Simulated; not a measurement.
# HC2: a trial structure relaxed, part 2 of 3

Where does this trial cell of HC2 go when cell and atoms are let free?

DFT PBE+D3(BJ), scalar-relativistic, plane waves, PAW. Earlier steps stand in the parts before.

## Step 4: Rough relaxation on the coarse mesh

Input file input.yaml:

```yaml
crystal:
  lattice:
    - [3.25982806, 0.0, 0.0]
    - [-1.62991403, 2.82309391, 0.0]
    - [0.0, 0.0, 3.647878]
  atoms:
    - { symbol: H, position: [0.0, 0.0, 0.0] }
    - { symbol: C, position: [0.0, 0.0, 0.66044159] }
    - { symbol: C, position: [0.0, 0.0, 0.33955841] }
basis:
  ecutwfc: 420
kpoints:
  mp_grid: { grid: [6, 6, 6] }
hamiltonian:
  xc: pbe
  dispersion: d3bj
scf:
  occupations: { method: gaussian, width: 0.1 }
  lower_state_search: "off"
output:
  forces: true
  stress: true
  eigenvalues: true
relax:
  adjacent_minimum: "off"
  f_tol: 0.04
  max_steps: 70
  cell: { stress_tol: 0.4 }
```

Command:

```
> dft run input.yaml --threads 1 --pin off --max-ram 2560MiB --backend cpu --events-out ev --progress --plain --runs-dir out
```

The program printed:

```text
Warning: RAYON_NUM_THREADS=1 ignored (pool sized by the plan → 1); use --threads N
Engine: dft, x86_64-unknown-linux-gnu
Pseudopotentials: kind: paw
Pseudopotential: H, paw, valence charge 1, recommended cutoff 420 eV (normal), H.paw
Pseudopotential: C, paw, valence charge 4, recommended cutoff 420 eV (normal), C.paw
Functional definition: PBE
  parameter kappa = 0.804
  parameter beta = 0.06672455060314922
  exchange = pbe_x(kappa = kappa, mu = beta*pi^2/3)
  correlation = pbe_c(beta = beta)
Crystal: 3 atoms, lattice volume = 33.571 Å³
Basis set: ecut = 420 eV, 673 PW (Γ), exchange–correlation on 48×48×50 points (8 copies of the dense FFT grid, shifted against one another)
Bands: 9, of which v1, the nominal top of the filled ones, is band 5 counted from 1 (4 counted from 0)
Symmetry: 24 space group operations
Space group: P6/mmm (ITA 191), of the structure as read, at distance tolerance 3.2e-5 Å
k-points: 28 of 216
Non-local potential: H, projectors of the file, l = 0: 2, l = 1: 1
Non-local potential: C, projectors of the file, l = 0: 2, l = 1: 2, l = 2: 1
PAW form: soft (Blöchl's): semilocal exchange-correlation on the pseudo side does not see the compensation charge
PAW one-centre angular grid: H, 110 points (default); XC on 64 Gauss nodes
PAW one-centre angular grid: C, 110 points (default); XC on 64 Gauss nodes
Initial density: superposition of atomic densities (neutral atoms: chi_scale 0, normalization atom), corrected by the library's trained network
Initial wavefunctions: pseudopotential atomic-orbital guess
Functional: x = pbe(κ = 0.804, μ = 0.2195149727645171), c = pbe(β = 0.06672455060314922)
SCF iter   1: F=—  HF=-511.798388 eV  |F-HF|=—  |Δ(HF+E_count)|=         —  Δρ=1.76e-2  dr2=5.85e-2  ethr=1.77e-3  ⟨swp⟩=5.4  Hψ=1652  notcnv=0
preconditioner: auto → LDOS  [metal: Δε(μ)=0.079 eV  Ē_g=13.819 eV  σ=0.100 eV  W_gap=0.41  n_scr=2 (ndim 8)  ℏωp=19.2 eV  f_vac=0.065  D(μ)=2.00/eV (n_scr^D=20)  β→1.0]
SCF iter   2: F=—  HF=-511.788914 eV  |F-HF|=—  |Δ(HF+E_count)|=   9.47e-3  Δρ=8.06e-3  dr2=1.68e-2  ethr=6.50e-4  ⟨swp⟩=2.8  Hψ=673  notcnv=0  defer=6
SCF iter   3: F=—  HF=-511.786938 eV  |F-HF|=—  |Δ(HF+E_count)|=   1.98e-3  Δρ=3.06e-3  dr2=1.89e-3  ethr=1.87e-4  ⟨swp⟩=2.6  Hψ=432  notcnv=0  defer=6
SCF iter   4: F=—  HF=-511.786814 eV  |F-HF|=—  |Δ(HF+E_count)|=   1.24e-4  Δρ=6.84e-4  dr2=1.19e-4  ethr=2.10e-5  ⟨swp⟩=2.1  Hψ=337  notcnv=0  defer=6
SCF iter   5: F=—  HF=-511.786816 eV  |F-HF|=—  |Δ(HF+E_count)|=   1.64e-6  Δρ=1.22e-4  dr2=3.68e-6  ethr=1.32e-6  ⟨swp⟩=2.8  Hψ=386  notcnv=0  defer=6
SCF iter   6: F=—  HF=-511.786825 eV  |F-HF|=—  |Δ(HF+E_count)|=   9.13e-6  Δρ=1.72e-5  dr2=4.21e-8  ethr=1.11e-9  ⟨swp⟩=5.4  Hψ=1555  notcnv=0
SCF iter   7: F=-511.786825 eV  HF=-511.786825 eV  |F-HF|=1.45e-10  |Δ(HF+E_count)|=   5.10e-8  Δρ=1.37e-6  dr2=2.53e-10  ethr=4.68e-10  ⟨swp⟩=2.9  Hψ=966  notcnv=0
SCF 1 converged in 7 iterations: F = -511.786825 eV  dr2 = 2.53e-10
relax step   1: F+E_penalty+E_count = -511.78682490 eV  Δ(F+E_penalty+E_count) = +0.000e0 eV  max|allowed force component| = 5.374e0 eV/Å  Δτ_max = 0.0000 Å  P = +18.950 GPa  Ω = 33.571 Å³  (7 SCF iters, dr2 threshold 1.00e-7 eV, accepted)
Crystal: 3 atoms, lattice volume = 37.190 Å³
Basis set: ecut = 420 eV, 733 PW (Γ), exchange–correlation on 48×48×50 points (8 copies of the dense FFT grid, shifted against one another)
Initial density: handed on by an earlier stage of this run
Initial wavefunctions: those handed on with the density
SCF iter   1: F=—  HF=-512.264914 eV  |F-HF|=—  |Δ(HF+E_count)|=         —  Δρ=3.54e-2  dr2=5.31e-1  ethr=3.10e-3  ⟨swp⟩=5.3  Hψ=1545  notcnv=0
preconditioner: auto → LDOS  [metal: Δε(μ)=0.041 eV  Ē_g=12.900 eV  σ=0.100 eV  W_gap=0.23  n_scr=2 (ndim 8)  ℏωp=18.3 eV  f_vac=0.088  D(μ)=4.22/eV (n_scr^D=58)  β→1.0]
SCF iter   2: F=—  HF=-512.196757 eV  |F-HF|=—  |Δ(HF+E_count)|=   6.82e-2  Δρ=4.09e-2  dr2=4.21e-1  ethr=3.10e-3  ⟨swp⟩=2.9  Hψ=726  notcnv=0  defer=8
SCF iter   3: F=—  HF=-512.102175 eV  |F-HF|=—  |Δ(HF+E_count)|=   9.46e-2  Δρ=4.99e-3  dr2=1.23e-2  ethr=3.10e-3  ⟨swp⟩=2.7  Hψ=452  notcnv=0  defer=6
SCF iter   4: F=—  HF=-512.101197 eV  |F-HF|=—  |Δ(HF+E_count)|=   9.78e-4  Δρ=1.54e-3  dr2=8.89e-4  ethr=1.37e-4  ⟨swp⟩=2.6  Hψ=559  notcnv=0  defer=6
SCF iter   5: F=—  HF=-512.101254 eV  |F-HF|=—  |Δ(HF+E_count)|=   5.76e-5  Δρ=6.52e-4  dr2=6.03e-5  ethr=9.88e-6  ⟨swp⟩=2.4  Hψ=337  notcnv=0  defer=6
SCF iter   6: F=—  HF=-512.101255 eV  |F-HF|=—  |Δ(HF+E_count)|=   8.88e-7  Δρ=1.50e-4  dr2=7.78e-6  ethr=6.70e-7  ⟨swp⟩=1.9  Hψ=336  notcnv=0  defer=6
SCF iter   7: F=—  HF=-512.101255 eV  |F-HF|=—  |Δ(HF+E_count)|=   3.26e-7  Δρ=7.50e-5  dr2=1.80e-6  ethr=8.65e-8  ⟨swp⟩=1.1  Hψ=249  notcnv=0  defer=6
SCF iter   8: F=-512.101254 eV  HF=-512.101254 eV  |F-HF|=3.79e-8  |Δ(HF+E_count)|=   3.33e-7  Δρ=1.19e-5  dr2=5.30e-8  ethr=3.33e-9  ⟨swp⟩=4.2  Hψ=998  notcnv=0
SCF 2 converged in 8 iterations: F = -512.101254 eV  dr2 = 5.30e-8
relax step   2: F+E_penalty+E_count = -512.10125440 eV  Δ(F+E_penalty+E_count) = -3.144e-1 eV  max|allowed force component| = 7.586e-1 eV/Å  Δτ_max = 0.0071 Å  P = +4.786 GPa  Ω = 37.190 Å³  energy of the carried Pulay correction = -7.749e-3 eV  (8 SCF iters, dr2 threshold 3.00e-7 eV, accepted)
Crystal: 3 atoms, lattice volume = 35.946 Å³
iter 1 solved again at ethr=1.34e-3 eV; its pass at ethr=3.10e-3 eV (dr2=1.21e-1 eV) is discarded
SCF iter   1: F=—  HF=-512.263744 eV  |F-HF|=—  |Δ(HF+E_count)|=         —  Δρ=2.11e-2  dr2=1.24e-1  ethr=1.34e-3  ⟨swp⟩=1.0  Hψ=2130  notcnv=0
preconditioner: auto → LDOS  [metal: Δε(μ)=0.085 eV  Ē_g=12.829 eV  σ=0.100 eV  W_gap=0.43  n_scr=2 (ndim 8)  ℏωp=18.6 eV  f_vac=0.018  D(μ)=2.24/eV (n_scr^D=22)  β→1.0]
SCF iter   2: F=—  HF=-512.247930 eV  |F-HF|=—  |Δ(HF+E_count)|=   1.58e-2  Δρ=2.02e-2  dr2=1.18e-1  ethr=1.34e-3  ⟨swp⟩=2.2  Hψ=466  notcnv=0
SCF iter   3: F=—  HF=-512.226087 eV  |F-HF|=—  |Δ(HF+E_count)|=   2.18e-2  Δρ=4.87e-3  dr2=6.17e-3  ethr=1.32e-3  ⟨swp⟩=2.1  Hψ=552  notcnv=0  defer=5
SCF iter   4: F=—  HF=-512.225193 eV  |F-HF|=—  |Δ(HF+E_count)|=   8.94e-4  Δρ=2.01e-3  dr2=9.07e-4  ethr=6.85e-5  ⟨swp⟩=2.2  Hψ=342  notcnv=0  defer=5
SCF iter   5: F=—  HF=-512.225075 eV  |F-HF|=—  |Δ(HF+E_count)|=   1.17e-4  Δρ=1.12e-3  dr2=3.10e-4  ethr=1.01e-5  ⟨swp⟩=1.0  Hψ=247  notcnv=0  defer=5
SCF iter   6: F=—  HF=-512.225010 eV  |F-HF|=—  |Δ(HF+E_count)|=   6.49e-5  Δρ=1.80e-4  dr2=7.36e-6  ethr=3.44e-6  ⟨swp⟩=1.2  Hψ=263  notcnv=0  defer=5
SCF iter   7: F=—  HF=-512.225010 eV  |F-HF|=—  |Δ(HF+E_count)|=   7.94e-7  Δρ=2.33e-5  dr2=2.06e-7  ethr=3.33e-9  ⟨swp⟩=4.5  Hψ=1221  notcnv=0
SCF iter   8: F=-512.225010 eV  HF=-512.225010 eV  |F-HF|=1.07e-8  |Δ(HF+E_count)|=   4.16e-8  Δρ=7.51e-6  dr2=1.61e-8  ethr=2.28e-9  ⟨swp⟩=2.8  Hψ=786  notcnv=0
SCF 3 converged in 8 iterations: F = -512.225010 eV  dr2 = 1.61e-8
relax step   3: F+E_penalty+E_count = -512.22500963 eV  Δ(F+E_penalty+E_count) = -1.238e-1 eV  max|allowed force component| = 5.648e-1 eV/Å  Δτ_max = 0.0079 Å  P = +1.099 GPa  Ω = 35.946 Å³  energy of the carried Pulay correction = -5.177e-3 eV  (8 SCF iters, dr2 threshold 3.00e-7 eV, accepted)
Crystal: 3 atoms, lattice volume = 33.391 Å³
Basis set: ecut = 420 eV, 649 PW (Γ), exchange–correlation on 48×48×50 points (8 copies of the dense FFT grid, shifted against one another)
iter 1 solved again at ethr=1.52e-4 eV; its pass at ethr=3.10e-3 eV (dr2=1.37e-2 eV) is discarded
SCF iter   1: F=—  HF=-512.297823 eV  |F-HF|=—  |Δ(HF+E_count)|=         —  Δρ=7.95e-3  dr2=1.41e-2  ethr=1.52e-4  ⟨swp⟩=1.2  Hψ=2215  notcnv=0
preconditioner: auto → none  [metal: Δε(μ)=0.008 eV  Ē_g=12.728 eV  σ=0.100 eV  W_gap=0.05  n_scr=2 (ndim 8)  ℏωp=19.3 eV  f_vac=0.002  D(μ)=2.28/eV (n_scr^D=22)]
SCF iter   2: F=—  HF=-512.296710 eV  |F-HF|=—  |Δ(HF+E_count)|=   1.11e-3  Δρ=2.99e-3  dr2=1.09e-3  ethr=1.52e-4  ⟨swp⟩=2.3  Hψ=343  notcnv=0
SCF iter   3: F=—  HF=-512.297558 eV  |F-HF|=—  |Δ(HF+E_count)|=   8.48e-4  Δρ=9.98e-4  dr2=1.14e-4  ethr=1.21e-5  ⟨swp⟩=2.1  Hψ=336  notcnv=0
SCF iter   4: F=—  HF=-512.297704 eV  |F-HF|=—  |Δ(HF+E_count)|=   1.46e-4  Δρ=4.89e-5  dr2=4.50e-7  ethr=1.27e-6  ⟨swp⟩=2.6  Hψ=378  notcnv=0
iter 5 did not close the SCF: its close was put off for the readings that it lacked (scf_convergence_deferred on its scf_iter line)
SCF iter   5: F=-512.297704 eV  HF=-512.297704 eV  |F-HF|=2.38e-9  |Δ(HF+E_count)|=   1.81e-7  Δρ=2.97e-6  dr2=2.44e-9  ethr=5.00e-9  ⟨swp⟩=2.2  Hψ=361  notcnv=0
SCF iter   6: F=-512.297704 eV  HF=-512.297704 eV  |F-HF|=7.84e-12  |Δ(HF+E_count)|=   2.94e-9  Δρ=6.90e-7  dr2=9.54e-11  ethr=2.71e-11  ⟨swp⟩=1.9  Hψ=899  notcnv=0
SCF 4 converged in 6 iterations: F = -512.297704 eV  dr2 = 9.54e-11
relax step   4: F+E_penalty+E_count = -512.29770443 eV  Δ(F+E_penalty+E_count) = -7.269e-2 eV  max|allowed force component| = 7.021e-1 eV/Å  Δτ_max = 0.0035 Å  P = -3.842 GPa  Ω = 33.391 Å³  energy of the carried Pulay correction = +4.067e-4 eV  (6 SCF iters, dr2 threshold 3.00e-7 eV, accepted)
Crystal: 3 atoms, lattice volume = 31.924 Å³
Basis set: ecut = 420 eV, 601 PW (Γ), exchange–correlation on 48×48×50 points (8 copies of the dense FFT grid, shifted against one another)
iter 1 solved again at ethr=1.04e-4 eV; its pass at ethr=3.10e-3 eV (dr2=9.40e-3 eV) is discarded
SCF iter   1: F=—  HF=-512.320633 eV  |F-HF|=—  |Δ(HF+E_count)|=         —  Δρ=5.49e-3  dr2=9.49e-3  ethr=1.04e-4  ⟨swp⟩=1.3  Hψ=2060  notcnv=0
preconditioner: auto → none  [metal: Δε(μ)=0.087 eV  Ē_g=12.929 eV  σ=0.100 eV  W_gap=0.44  n_scr=2 (ndim 8)  ℏωp=19.7 eV  f_vac=0.002  D(μ)=2.31/eV (n_scr^D=22)]
SCF iter   2: F=—  HF=-512.317582 eV  |F-HF|=—  |Δ(HF+E_count)|=   3.05e-3  Δρ=1.86e-3  dr2=1.15e-3  ethr=1.04e-4  ⟨swp⟩=2.0  Hψ=363  notcnv=0
SCF iter   3: F=—  HF=-512.317338 eV  |F-HF|=—  |Δ(HF+E_count)|=   2.44e-4  Δρ=2.60e-4  dr2=1.25e-5  ethr=1.28e-5  ⟨swp⟩=2.7  Hψ=379  notcnv=0
SCF iter   4: F=—  HF=-512.317360 eV  |F-HF|=—  |Δ(HF+E_count)|=   2.20e-5  Δρ=6.37e-5  dr2=1.15e-6  ethr=1.38e-7  ⟨swp⟩=2.3  Hψ=359  notcnv=0
iter 5 did not close the SCF: its close was put off for the readings that it lacked (scf_convergence_deferred on its scf_iter line)
SCF iter   5: F=-512.317359 eV  HF=-512.317359 eV  |F-HF|=1.60e-8  |Δ(HF+E_count)|=   2.09e-7  Δρ=1.09e-5  dr2=1.57e-8  ethr=1.28e-8  ⟨swp⟩=2.4  Hψ=345  notcnv=0
SCF iter   6: F=-512.317359 eV  HF=-512.317359 eV  |F-HF|=3.68e-10  |Δ(HF+E_count)|=   1.95e-8  Δρ=1.11e-6  dr2=1.82e-10  ethr=1.75e-10  ⟨swp⟩=1.9  Hψ=853  notcnv=0
SCF 5 converged in 6 iterations: F = -512.317359 eV  dr2 = 1.82e-10
relax step   5: F+E_penalty+E_count = -512.31735938 eV  Δ(F+E_penalty+E_count) = -1.965e-2 eV  max|allowed force component| = 1.979e-1 eV/Å  Δτ_max = 0.0032 Å  P = -2.422 GPa  Ω = 31.924 Å³  energy of the carried Pulay correction = +3.807e-3 eV  (6 SCF iters, dr2 threshold 3.00e-7 eV, accepted)
Crystal: 3 atoms, lattice volume = 31.318 Å³
Basis set: ecut = 420 eV, 589 PW (Γ), exchange–correlation on 48×48×50 points (8 copies of the dense FFT grid, shifted against one another)
iter 1 solved again at ethr=3.50e-5 eV; its pass at ethr=3.10e-3 eV (dr2=3.15e-3 eV) is discarded
SCF iter   1: F=—  HF=-512.326055 eV  |F-HF|=—  |Δ(HF+E_count)|=         —  Δρ=3.05e-3  dr2=3.19e-3  ethr=3.50e-5  ⟨swp⟩=1.1  Hψ=1920  notcnv=0
preconditioner: auto → none  [insulator: Δε(μ)=0.112 eV  Ē_g=13.050 eV  σ=0.100 eV  W_gap=0.53  n_scr=2 (ndim 8)  ℏωp=19.9 eV  f_vac=0.005  D(μ)=2.03/eV (n_scr^D=22)  ε∞_Penn≈3.3]
SCF iter   2: F=—  HF=-512.324907 eV  |F-HF|=—  |Δ(HF+E_count)|=   1.15e-3  Δρ=1.09e-3  dr2=4.09e-4  ethr=3.50e-5  ⟨swp⟩=2.0  Hψ=354  notcnv=0
SCF iter   3: F=—  HF=-512.324770 eV  |F-HF|=—  |Δ(HF+E_count)|=   1.37e-4  Δρ=1.42e-4  dr2=4.73e-6  ethr=4.54e-6  ⟨swp⟩=2.6  Hψ=377  notcnv=0
SCF iter   4: F=—  HF=-512.324775 eV  |F-HF|=—  |Δ(HF+E_count)|=   4.76e-6  Δρ=2.90e-5  dr2=2.65e-7  ethr=5.25e-8  ⟨swp⟩=2.5  Hψ=350  notcnv=0
iter 5 did not close the SCF: its close was put off for the readings that it lacked (scf_convergence_deferred on its scf_iter line)
SCF iter   5: F=-512.324775 eV  HF=-512.324775 eV  |F-HF|=5.83e-9  |Δ(HF+E_count)|=   1.17e-7  Δρ=3.97e-6  dr2=2.42e-9  ethr=2.94e-9  ⟨swp⟩=2.3  Hψ=352  notcnv=0
SCF iter   6: F=-512.324775 eV  HF=-512.324775 eV  |F-HF|=8.97e-11  |Δ(HF+E_count)|=   6.53e-9  Δρ=5.15e-7  dr2=5.90e-11  ethr=2.69e-11  ⟨swp⟩=1.5  Hψ=761  notcnv=0
SCF 6 converged in 6 iterations: F = -512.324775 eV  dr2 = 5.90e-11
relax step   6: F+E_penalty+E_count = -512.32477518 eV  Δ(F+E_penalty+E_count) = -7.416e-3 eV  max|allowed force component| = 4.830e-2 eV/Å  Δτ_max = 0.0017 Å  P = -0.599 GPa  Ω = 31.318 Å³  energy of the carried Pulay correction = +5.258e-3 eV  (6 SCF iters, dr2 threshold 3.00e-7 eV, accepted)
Crystal: 3 atoms, lattice volume = 30.365 Å³
Basis set: ecut = 420 eV, 577 PW (Γ), exchange–correlation on 48×48×50 points (8 copies of the dense FFT grid, shifted against one another)
iter 1 solved again at ethr=3.83e-5 eV; its pass at ethr=3.10e-3 eV (dr2=3.45e-3 eV) is discarded
SCF iter   1: F=—  HF=-512.329695 eV  |F-HF|=—  |Δ(HF+E_count)|=         —  Δρ=3.58e-3  dr2=3.52e-3  ethr=3.83e-5  ⟨swp⟩=1.2  Hψ=2033  notcnv=0
preconditioner: auto → none  [metal: Δε(μ)=0.055 eV  Ē_g=13.124 eV  σ=0.100 eV  W_gap=0.30  n_scr=2 (ndim 8)  ℏωp=20.2 eV  f_vac=0.001  D(μ)=2.37/eV (n_scr^D=22)]
SCF iter   2: F=—  HF=-512.328698 eV  |F-HF|=—  |Δ(HF+E_count)|=   9.97e-4  Δρ=1.08e-3  dr2=3.94e-4  ethr=3.83e-5  ⟨swp⟩=2.1  Hψ=365  notcnv=0
SCF iter   3: F=—  HF=-512.328643 eV  |F-HF|=—  |Δ(HF+E_count)|=   5.42e-5  Δρ=2.55e-4  dr2=1.65e-5  ethr=4.37e-6  ⟨swp⟩=2.6  Hψ=374  notcnv=0
SCF iter   4: F=—  HF=-512.328652 eV  |F-HF|=—  |Δ(HF+E_count)|=   8.78e-6  Δρ=7.93e-5  dr2=1.01e-6  ethr=1.84e-7  ⟨swp⟩=2.5  Hψ=347  notcnv=0
iter 5 did not close the SCF: its close was put off for the readings that it lacked (scf_convergence_deferred on its scf_iter line)
SCF iter   5: F=-512.328654 eV  HF=-512.328654 eV  |F-HF|=9.00e-9  |Δ(HF+E_count)|=   1.42e-6  Δρ=7.09e-6  dr2=7.84e-9  ethr=1.12e-8  ⟨swp⟩=2.6  Hψ=372  notcnv=0
SCF iter   6: F=-512.328654 eV  HF=-512.328654 eV  |F-HF|=3.46e-11  |Δ(HF+E_count)|=   1.19e-8  Δρ=7.62e-7  dr2=1.16e-10  ethr=8.72e-11  ⟨swp⟩=2.0  Hψ=831  notcnv=0
SCF 7 converged in 6 iterations: F = -512.328654 eV  dr2 = 1.16e-10
relax step   7: F+E_penalty+E_count = -512.32865364 eV  Δ(F+E_penalty+E_count) = -3.878e-3 eV  max|allowed force component| = 1.278e-2 eV/Å  Δτ_max = 0.0006 Å  P = +0.071 GPa  Ω = 30.365 Å³  energy of the carried Pulay correction = +7.596e-3 eV  (6 SCF iters, dr2 threshold 3.00e-7 eV, accepted)
Basis set: ecut = 420 eV, 577 PW (Γ), exchange–correlation on 40×40×54 points (8 copies of the dense FFT grid, shifted against one another)
Initial wavefunctions: pseudopotential atomic-orbital guess (no wavefunctions were taken with the density)
iter 1 solved again at ethr=3.04e-7 eV; its pass at ethr=3.10e-3 eV (dr2=2.74e-5 eV) is discarded
SCF iter   1: F=—  HF=-512.329184 eV  |F-HF|=—  |Δ(HF+E_count)|=         —  Δρ=5.89e-4  dr2=7.91e-6  ethr=3.04e-7  ⟨swp⟩=3.2  Hψ=2228  notcnv=0
preconditioner: auto → none  [metal: Δε(μ)=0.074 eV  Ē_g=13.116 eV  σ=0.100 eV  W_gap=0.39  n_scr=2 (ndim 8)  ℏωp=20.2 eV  f_vac=0.004  D(μ)=2.23/eV (n_scr^D=22)]
SCF iter   2: F=—  HF=-512.329229 eV  |F-HF|=—  |Δ(HF+E_count)|=   4.44e-5  Δρ=2.98e-4  dr2=2.01e-6  ethr=8.79e-8  ⟨swp⟩=2.2  Hψ=368  notcnv=0
SCF iter   3: F=—  HF=-512.329256 eV  |F-HF|=—  |Δ(HF+E_count)|=   2.68e-5  Δρ=6.03e-6  dr2=9.14e-9  ethr=2.24e-8  ⟨swp⟩=2.0  Hψ=372  notcnv=0
SCF iter   4: F=—  HF=-512.329256 eV  |F-HF|=—  |Δ(HF+E_count)|=   4.34e-7  Δρ=1.67e-6  dr2=3.10e-10  ethr=1.02e-10  ⟨swp⟩=2.1  Hψ=338  notcnv=0
iter 5 did not close the SCF: its close was put off for the readings that it lacked (scf_convergence_deferred on its scf_iter line)
SCF iter   5: F=-512.329256 eV  HF=-512.329256 eV  |F-HF|=6.07e-11  |Δ(HF+E_count)|=  6.26e-10  Δρ=4.24e-7  dr2=1.11e-11  ethr=3.45e-12  ⟨swp⟩=2.5  Hψ=375  notcnv=0
SCF iter   6: F=-512.329256 eV  HF=-512.329256 eV  |F-HF|=2.27e-13  |Δ(HF+E_count)|=  6.38e-11  Δρ=2.08e-8  dr2=3.85e-14  ethr=1.00e-12  ⟨swp⟩=1.9  Hψ=769  notcnv=0
SCF 8 converged in 6 iterations: F = -512.329256 eV  dr2 = 3.85e-14
relax step   8: F+E_penalty+E_count = -512.32925597 eV  Δ(F+E_penalty+E_count) = -6.023e-4 eV  max|allowed force component| = 3.980e-2 eV/Å  Δτ_max = 0.0000 Å  P = +0.044 GPa  Ω = 30.365 Å³  stress off target by 3.50e-1 GPa  SCF on the basis re-selected at this cell (its energy is not comparable with the rows above)  (6 SCF iters)
basis re-selected at this cell: Δ(F+E_penalty+E_count) = -6.023e-4 eV, ΔP = -0.026 GPa vs the last step (what re-selecting the basis moved, of the pressure what is left beyond the Pulay correction that the steps carried, after the strain that the cell walked since its last selection, with what the two solves' SCF thresholds leave and, on support functions, any second-order correction that the steps lacked; it is no measure of the basis error at this ecutwfc). The dense FFT grid was sized anew with the basis: this SCF ran on 20×20×27 points, the steps before it on 24×24×25, so part of this shift can come from that change (see relax.cell in the input reference). This SCF's stress stands 3.50e-1 GPa from its target on what of the cell is left free (relax.cell.stress_tol is 4.00e-1 GPa) and its largest allowed force component is 3.98e-2 eV/Å (relax.f_tol is 4.00e-2 eV/Å): within both
SCF converged after 6 iterations
Free energy (F): -512.329256 eV
Harris-Foulkes:  -512.329256 eV  (|F-HF|=2.27e-13)
Internal energy: -512.318080 eV  (E = F + TS)
E sigma→0 (E₀):  -512.323668 eV
Entropy (-TS):   -0.011176 eV (-3.725 meV/atom)
Fermi energy:    1.223448 eV
--- Per-component energies (eV) ---
  E_band       = -38.435064
  E_kinetic    = 180.211114
  E_local      = -294.887847  (includes V_loc(G=0)·N_el)
  E_nonlocal   = 58.508907
  E_hartree    = 77.147906
  E_xc         = -100.547478
  E_vxc        = -124.390905  (∫ρ·V_xc dr)
  E_paw        = -197.610837  (= ΣΔE_a)
  E_vpaw       = -12.171193  (= ΣTr[D̂ρ^β])
  E_aug_tail   = -0.000953  (compensation charges beyond the density's cutoff)
  E_ewald      = -234.807840
  E_disp       = -0.331052  (pairwise vdW)
  E_smearing   = -0.011176  (= −TS)
  E_closure    = -0.000000  (closes the sum)
  Σ components = -512.329256   (vs F -512.329256, Δ=0.00e0)
--- Forces (eV/Å), atoms counted from 1 ---
  atom   1  H     -0.00000000    -0.00000000     0.00000000
  atom   2  C      0.00000000    -0.00000000    -0.03980369
  atom   3  C     -0.00000000    -0.00000000     0.03980369
  max |Σ_I F_I| component: 9.25e-18 eV/Å
--- Stress (GPa, compression-positive) ---
       -0.108713       0.000000      -0.000000
       -0.000000      -0.108713      -0.000000
       -0.000000      -0.000000       0.350460
  P = ⅓ Tr σ = 0.0443 GPa (0.443 kbar)
--- Band table (eV; the first three rows and the last of 28) ---
  k-point 0: bands = ["-12.8656", "-5.8343", "-2.9322", "1.8431", "1.8431", "9.4387", "9.4387", "10.2367", "13.7303"]
  k-point 1: bands = ["-12.7721", "-6.5888", "-1.9642", "1.8970", "1.8970", "9.2154", "9.2154", "10.1365", "13.4482"]
  k-point 2: bands = ["-12.5600", "-7.6083", "-0.4370", "2.0109", "2.0109", "8.7894", "8.7894", "9.6603", "13.1423"]
  k-point 27: bands = ["-11.0938", "-6.3788", "-0.9778", "-0.9778", "1.4805", "4.5483", "4.5483", "11.1254", "16.8175"]
--- Relaxed structure (7 steps of the walk, 7 accepted, 1 SCFs on fresh bases) ---
  F+E_penalty+E_count = -512.32925597 eV   max|allowed force component| = 3.980e-2 eV/Å   (the final SCF, on the basis selected at the relaxed cell)
  cell:  # Å, volume = 30.3648 Å³
    - [2.9632977513358996, -6.156703630661331e-34, 3.243623867744749e-35]
    - [-1.4816488756679498, 2.566291131634191, 1.8894658043317008e-19]
    - [3.6297448619005313e-35, 2.441484752811041e-19, 3.992901839965796]
  atoms:
    - { symbol: H, position: [-7.401148747160266e-36, -7.417207277916063e-36, -7.24454326306137e-71] }
    - { symbol: C, position: [-1.7473844855999842e-20, -3.494768971199968e-20, 0.658979936227941] }
    - { symbol: C, position: [1.7473844855999848e-20, 3.494768971199969e-20, 0.3410200637720592] }
```

Run time: 15 s. Hardware: 1 thread of Intel Xeon at 2.50GHz (Skylake/Cascade Lake), shared host; peak memory 0.3 GiB.

The steps of the relaxation:

```
step  E - E(step 1) (eV/cell)  largest force component (eV/Å)  pressure (GPa)  volume (Å³)
   1                   0.0000                          5.3740           18.95        33.57
   2                  -0.3144                          0.7586            4.79        37.19
   3                  -0.4382                          0.5648            1.10        35.95
   4                  -0.5109                          0.7021           -3.84        33.39
   5                  -0.5305                          0.1979           -2.42        31.92
   6                  -0.5380                          0.0483           -0.60        31.32
   7                  -0.5418                          0.0128            0.07        30.36
   8                  -0.5424                          0.0398            0.04        30.36
```

Step 1 is the start. Step 8 repeats the geometry before it on a plane-wave basis chosen anew for that cell, so its energy need not be comparable with the rows above.

|  | before | after | change |
| --- | --- | --- | --- |
| a (Å) | 3.260 | 2.963 | -9.1 % |
| b (Å) | 3.260 | 2.963 | -9.1 % |
| c (Å) | 3.648 | 3.993 | +9.5 % |
| volume (Å³/atom) | 11.19 | 10.12 | -9.5 % |
| shortest distance (Å) | 1.171 | 1.270 | +8.5 % |
| space group (0.01 Å) | P6/mmm | P6/mmm | same |

Forces and stress were held to the start's 24 operations: a distortion of lower symmetry was not tested.

(Continued in part 3 of 3.)
